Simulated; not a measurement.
**ClI (charge +1): rigid scan of one bond length in Python**

The task is a rigid scan of one bond length, for ClI (charge +1).

All numbers are computed with an electronic-structure code through its Python package. Level of theory: B3LYP/def2-SVP.

## Step 1: The structure

Bond lengths: I1–Cl2 2.380 Å.

cli.xyz, read by the script:

```xyz
2

I     0.00000    0.00000    0.00000
Cl    0.00000    0.00000    2.38000
```

## Step 2: The code

Input file run_scan.py:

```python
"""Potential curve of ClI(+) along one bond."""

import dft as az
import numpy as np

molecule = az.Crystal.molecule_from_extxyz("cli.xyz")

symbols = [site.symbol for site in molecule.cartesian_sites]
start = np.array([site.position_ang for site in molecule.cartesian_sites])
axis = (start[1] - start[0]) / np.linalg.norm(start[1] - start[0])
moving = [1]
lengths, energies = [2.02, 2.19, 2.38, 2.62, 2.97, 3.57, 4.28, 5.24], []
for length in lengths:
    xyz = start.copy()
    xyz[moving] += (length - np.linalg.norm(start[1] - start[0])) * axis
    point = az.Crystal.molecule()
    for symbol, place in zip(symbols, xyz):
        point = point.atom(symbol, place.tolist())
    calc = point.calculation()
    calc = calc.basis(gaussian="def2-SVP")
    calc = calc.functional("b3lyp")
    calc = calc.charge(1).spin("collinear", total=1)
    r = calc.run(threads=1, backend="cpu").report
    energies.append(r["free_energy_ev"])
    print(f"r = {length:6.3f} A  E = {energies[-1]:.5f} eV  <S^2> = {abs(r['mean_field']['state']['spin_squared']):.3f}")

print("energy above the lowest point (eV):", [round(e - min(energies), 3) for e in energies])
```

## Step 3: The calls as engine input

The engine receives this input (first run):

```yaml
crystal:
  periodic: [false, false, false]
  atoms:
    - { symbol: I, position_ang: [0.0, 0.0, 0.0] }
    - { symbol: Cl, position_ang: [0.0, 0.0, 2.02] }
basis:
  gaussian:
    orbitals: def2-SVP
hamiltonian:
  xc: b3lyp
magnetization:
  spin_polarized: true
  initial_magnetization: 1.0
total_charge: 1.0
```

## Step 4: The run

The run is started by

```
> python run_scan.py
```

The program printed:

```text
r =  2.020 A  E = -20610.92796 eV  <S^2> = 0.752
r =  2.190 A  E = -20611.86251 eV  <S^2> = 0.752
r =  2.380 A  E = -20611.93725 eV  <S^2> = 0.752
r =  2.620 A  E = -20611.43038 eV  <S^2> = 0.752
r =  2.970 A  E = -20610.52145 eV  <S^2> = 1.293
r =  3.570 A  E = -20610.09749 eV  <S^2> = 1.754
r =  4.280 A  E = -20609.86871 eV  <S^2> = 1.754
r =  5.240 A  E = -20609.78828 eV  <S^2> = 1.754
energy above the lowest point (eV): [1.009, 0.075, 0.0, 0.507, 1.416, 1.84, 2.069, 2.149]
```

Wall time 62 s (1 thread of Intel Xeon 6975P-C (Granite Rapids), shared host); peak memory 0.2 GiB.

## Step 5: Inputs of later runs

The engine's inputs for some of the other runs:

Run 2, against run 1:

```diff
@@ -5 +5 @@
-    - { symbol: Cl, position_ang: [0.0, 0.0, 2.02] }
+    - { symbol: Cl, position_ang: [0.0, 0.0, 2.19] }
```

Run 7, against run 1:

```diff
@@ -5 +5 @@
-    - { symbol: Cl, position_ang: [0.0, 0.0, 2.02] }
+    - { symbol: Cl, position_ang: [0.0, 0.0, 4.28] }
```

Run 8, against run 1:

```diff
@@ -5 +5 @@
-    - { symbol: Cl, position_ang: [0.0, 0.0, 2.02] }
+    - { symbol: Cl, position_ang: [0.0, 0.0, 5.24] }
```

## Step 6: The engine's runs

One row for each of the 8 runs:

```csv
run,distance (Å),energy from run 3 (eV),<S²>,SCF cycles,CPU time (s)
1,2.02,1.0093,0.75,24,0.99
2,2.19,0.0747,0.75,25,1
3,2.38,0.0000,0.75,31,1.1
4,2.62,0.5069,0.75,40,1.4
5,2.97,1.4158,1.29,197,7
6,3.57,1.8398,1.75,262,9.7
7,4.28,2.0685,1.75,372,17
8,5.24,2.1490,1.75,512,23
```

## Step 7: Results

| quantity | value |
| --- | --- |
| runs compared | 8 |
| range of energy | 2.149 eV |
| lowest point, distance (Å) | 2.38 |

What this shows: The lowest point is at 2.380 Å. At the shortest distance (2.02 Å) the energy is 1.01 eV higher, at the longest (5.24 Å) 2.15 eV. Notes:
- The basis set is modest, and single-reference methods fail as a bond breaks.
- def2 sets replace the cores of elements past krypton by effective core potentials.
- The species is open-shell (spin multiplicity 2).
- b3lyp holds the VWN-RPA fit, as in Gaussian; the form of ORCA and Turbomole is b3lyp5.
- For an odd-electron ion, approximate functionals spread the charge over both fragments and lower the stretched end too much.
- The spin state was assumed, and another may lie lower.
